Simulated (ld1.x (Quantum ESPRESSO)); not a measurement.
**An ultrasoft potential for Ni, from input to tests**

Aim: build the potential from the settings below, then test how well it stands in for the atom: other configurations, scattering, ghost states and the plane-wave cutoff that it needs.

Program: ld1.x (Quantum ESPRESSO) 7.5. Reference atom: PBEsol, scalar-relativistic, spherical and spin-unpolarised. All values are calculated.

### 1 Starting point

The settings as typed:

```json
{
 "element": "nickel (Ni, Z = 28)",
 "type": "ultrasoft",
 "frozen core": "[Ne]",
 "valence charge": "18",
 "reference configuration": "3s2 3p6 3d8 4s2 4p0",
 "partial waves": "3s (bound): rcut 1.00, rcutus 1.20 bohr; 4s (bound): rcut 1.00, rcutus 1.20 bohr; 3p (bound): rcut 1.10, rcutus 1.30 bohr; 4p (bound, empty): rcut 1.10, rcutus 1.30 bohr; 3d (bound): rcut 1.20, rcutus 1.55 bohr; 3d channel at 1 Ry: rcut 1.20, rcutus 1.55 bohr",
 "local potential": "all-electron potential smoothed inside 1.05 bohr (lloc = -1)",
 "core correction": "Bessel-smoothed model core, default radius (core density twice the valence density)",
 "augmentation charge": "built from norm-conserving waves at rcut, not smoothed further"
}
```

An earlier all-electron run gives the scale for the radii.

All-electron outer shells of the reference configuration (PBEsol, scalar-relativistic, ld1.x):

```csv
shell,level (eV),outermost node (bohr),outermost maximum (bohr)
2s,-980.86,0.07,0.21
2p,-844.17,–,0.16
3s,-110.78,0.30,0.64
3p,-71.25,0.27,0.65
3d,-8.90,–,0.63
4s,-5.66,0.92,2.24
4p,-1.19,1.00,3.14
```

### 2 Generating the potential

Contents of Ni.in:

```
 &input
   title='Ni', zed=28., rel=1, dft='PBESOL', iswitch=3,
   config='[Ar] 3d8 4s2 4p0',
   nld=3, rlderiv=1.70, eminld=-10.0, emaxld=5.0, deld=0.04
 /
 &inputp
   pseudotype=3, tm=.true., lloc=-1, rcloc=1.05,
   nlcc=.true., new_core_ps=.true.,
   file_pseudopw='Ni.UPF', file_wfcaegen='ae.wfc', file_wfcncgen='nc.wfc', file_beta='beta', file_chi='chi', file_wfcusgen='us.wfc'
 /
6
3S  1  0   2.00   0.00  1.00  1.20  0.0
4S  2  0   2.00   0.00  1.00  1.20  0.0
3P  2  1   6.00   0.00  1.10  1.30  0.0
4P  3  1   0.00   0.00  1.10  1.30  0.0
3D  3  2   8.00   0.00  1.20  1.55  0.0
3D  3  2   0.00   1.00  1.20  1.55  0.0
 &test
   configts(1)='3s2 3p6 3d8 4s2 4p0'
 /
```

Started as:

```bash
$ ld1.x < Ni.in > Ni.out
```

What the program wrote to Ni.out (without the banner and most projector matrices):

```text
     Program LD1 v.7.5
     --------------------------- All-electron run ----------------------------

     Ni
     scalar relativistic calculation

     atomic number is 28.00
     dft =PBESOL   lsd =0 sic =0 latt =0  beta=0.20 tr2=1.0E-14
     Exchange-correlation= PBESOL
                           (   1   4  10   8   0   0   0)
     mesh =1195 r(mesh) =  98.77016 a.u. xmin = -7.00 dx = 0.01250
     1 Ry =  13.60569312 eV, c = 137.03599908

     n l     nl                  e(Ry)          e(Ha)          e(eV)
     1 0     1S 1( 2.00)      -603.0081      -301.5041     -8204.3437
     2 0     2S 1( 2.00)       -72.0919       -36.0459      -980.8602
     2 1     2P 1( 6.00)       -62.0452       -31.0226      -844.1684
     3 0     3S 1( 2.00)        -8.1420        -4.0710      -110.7772
     3 1     3P 1( 6.00)        -5.2371        -2.6186       -71.2545
     3 2     3D 1( 8.00)        -0.6542        -0.3271        -8.9004
     4 0     4S 1( 2.00)        -0.4162        -0.2081        -5.6621
     4 1     4P 1( 0.00)        -0.0876        -0.0438        -1.1922

     final scf error:  5.1E-15 reached in  39 iterations

     Etot =   -3038.473244 Ry,   -1519.236622 Ha,  -41340.534517 eV

     Ekin =    3080.334450 Ry,    1540.167225 Ha,   41910.085242 eV
     Encl =   -7295.645835 Ry,   -3647.822917 Ha,  -99262.318363 eV
     Eh   =    1300.641018 Ry,     650.320509 Ha,   17696.122551 eV
     Exc  =    -123.802877 Ry,     -61.901438 Ha,   -1684.423945 eV

     normalization and overlap integrals

     s(1S/1S) =  1.000000  <r> =   0.0541  <r2> =    0.0039  r(max) =   0.0353
     s(2S/2S) =  1.000000  <r> =   0.2451  <r2> =    0.0709  r(max) =   0.2055
     s(2P/2P) =  1.000000  <r> =   0.2154  <r2> =    0.0570  r(max) =   0.1641
     s(3S/3S) =  1.000000  <r> =   0.7406  <r2> =    0.6339  r(max) =   0.6410
     s(3P/3P) =  1.000000  <r> =   0.7790  <r2> =    0.7171  r(max) =   0.6491
     s(3D/3D) =  1.000000  <r> =   1.0113  <r2> =    1.3894  r(max) =   0.6252
     s(4S/4S) =  1.000000  <r> =   2.7945  <r2> =    9.1358  r(max) =   2.2374
     s(4P/4P) =  1.000000  <r> =   4.3319  <r2> =   22.9842  r(max) =   3.1355

     ------------------------ End of All-electron run ------------------------

     --------------------- Generating US pseudopotential ---------------------

      Generating local potential from pseudized AE potential:
      Matching radius rcloc =   1.0500

      Local pseudo, rcloc= 1.044 Estimated cut-off energy=    22.83 Ry

      Computing core charge for nlcc:

       r > 0.35 : true rho core
      Core charge pseudized with two Bessel functions
      Integrated core pseudo-charge :   7.37

      Wfc   3S  rcut= 0.993  Using Troullier-Martins method
      Wfc-us  3S rcutus= 1.213  Estimated cut-off energy=    36.69 Ry

      Wfc   4S  rcut= 0.993  Using Troullier-Martins method
      Wfc-us  4S rcutus= 1.213  Estimated cut-off energy=    74.62 Ry

      Wfc   3P  rcut= 1.097  Using Troullier-Martins method
      Wfc-us  3P rcutus= 1.307  Estimated cut-off energy=    49.43 Ry

      Wfc   4P  rcut= 1.097  Using Troullier-Martins method
      Wfc-us  4P rcutus= 1.307  Estimated cut-off energy=    92.55 Ry

      Wfc   3D  rcut= 1.213  Using Troullier-Martins method
      Wfc-us  3D rcutus= 1.557  Estimated cut-off energy=    48.20 Ry

      Wfc   3D  rcut= 1.213  Using Troullier-Martins method
      Wfc-us  3D rcutus= 1.557  Estimated cut-off energy=    84.10 Ry

     ------------------- End of pseudopotential generation -------------------

     [... the all-electron block is printed once more ...]


     Computing logarithmic derivative in   1.71012
     Computing logarithmic derivative in   1.71012
     Computing the partial wave expansion
     R is outside the sphere for l=    0 j= 0.00
     R is outside the sphere for l=    0 j= 0.00
     R is outside the sphere for l=    1 j= 0.00
     R is outside the sphere for l=    1 j= 0.00
     R is outside the sphere for l=    2 j= 0.00
     R is outside the sphere for l=    2 j= 0.00

     ---------------------- Testing the pseudopotential ----------------------

     Ni
     scalar relativistic calculation

     atomic number is 28.00   valence charge is 18.00
     dft =PBESOL   lsd =0 sic =0 latt =0  beta=0.20 tr2=1.0E-14
     mesh =1195 r(mesh) =  98.77016 xmin = -7.00 dx = 0.01250

     n l     nl             e AE (Ry)        e PS (Ry)    De AE-PS (Ry)
     1 0     3S   1( 2.00)       -8.14198       -8.27513        0.13315  !
     2 1     3P   1( 6.00)       -5.23711       -5.36843        0.13133  !
     3 2     3D   1( 8.00)       -0.65417       -0.78002        0.12585  !
     2 0     4S   1( 2.00)       -0.41616       -0.35631       -0.05985  !
     3 1     4P   1( 0.00)       -0.08762       -0.11391        0.02629  !

     eps = 2.3E-15  iter = 28

     Etot =   -3038.473244 Ry,   -1519.236622 Ha,  -41340.534517 eV
     Etotps =  -378.378834 Ry,    -189.189417 Ha,   -5148.106304 eV

     Ekin =      74.452661 Ry,      37.226331 Ha,    1012.980065 eV
     Encl =    -743.679107 Ry,    -371.839554 Ha,  -10118.269718 eV
     Ehrt =     290.992102 Ry,     145.496051 Ha,    3959.149236 eV
     Ecxc =     -76.559473 Ry,     -38.279736 Ha,   -1041.644689 eV
     (Ecc =     -41.036022 Ry,     -20.518011 Ha,    -558.323525 eV)
     Epseu=      76.414983 Ry,      38.207491 Ha,    1039.678803 eV

     ---------------------- End of pseudopotential test ----------------------
```

It took 2.4 s on 1 thread of Neoverse-V1, shared host. This counts the later configuration tests of the new file too.

All-electron and pseudo partial waves u(r) = r·R(r), from the program's wave files:

| r (bohr) | 4p AE | 4p PS | 3d AE | 3d PS |
| --- | --- | --- | --- | --- |
| 0.078 | 0.0784 | -0.0172 | 0.0533 | 0.0012 |
| 0.155 | 0.0932 | -0.0642 | 0.2311 | 0.0090 |
| 0.232 | 0.0341 | -0.1314 | 0.4534 | 0.0290 |
| 0.310 | -0.0453 | -0.2060 | 0.6566 | 0.0656 |
| 0.388 | -0.1114 | -0.2719 | 0.8101 | 0.1200 |
| 0.465 | -0.1521 | -0.3160 | 0.9095 | 0.1899 |
| 0.542 | -0.1683 | -0.3316 | 0.9631 | 0.2723 |
| 0.620 | -0.1639 | -0.3164 | 0.9808 | 0.3628 |
| 0.698 | -0.1442 | -0.2744 | 0.9723 | 0.4533 |
| 0.775 | -0.1146 | -0.2145 | 0.9464 | 0.5355 |
| 0.852 | -0.0786 | -0.1461 | 0.9098 | 0.6046 |
| 0.930 | -0.0387 | -0.0773 | 0.8662 | 0.6564 |
| 1.008 | 0.0026 | -0.0150 | 0.8194 | 0.6872 |
| 1.085 | 0.0433 | 0.0375 | 0.7723 | 0.6970 |
| 1.162 | 0.0831 | 0.0821 | 0.7255 | 0.6884 |
| 1.240 | 0.1218 | 0.1218 | 0.6795 | 0.6648 |
| 1.318 | 0.1585 | 0.1585 | 0.6353 | 0.6313 |
| 1.395 | 0.1926 | 0.1926 | 0.5939 | 0.5934 |
| 1.472 | 0.2245 | 0.2245 | 0.5548 | 0.5548 |
| 1.550 | 0.2545 | 0.2545 | 0.5176 | 0.5176 |
| 1.628 | 0.2822 | 0.2822 | 0.4827 | 0.4827 |
| 1.705 | 0.3073 | 0.3073 | 0.4507 | 0.4507 |
| 1.782 | 0.3305 | 0.3305 | 0.4207 | 0.4207 |
| 1.860 | 0.3519 | 0.3519 | 0.3925 | 0.3925 |
| 1.938 | 0.3713 | 0.3713 | 0.3662 | 0.3662 |
| 2.015 | 0.3888 | 0.3888 | 0.3421 | 0.3421 |

(Continued in part 2 of 2.)
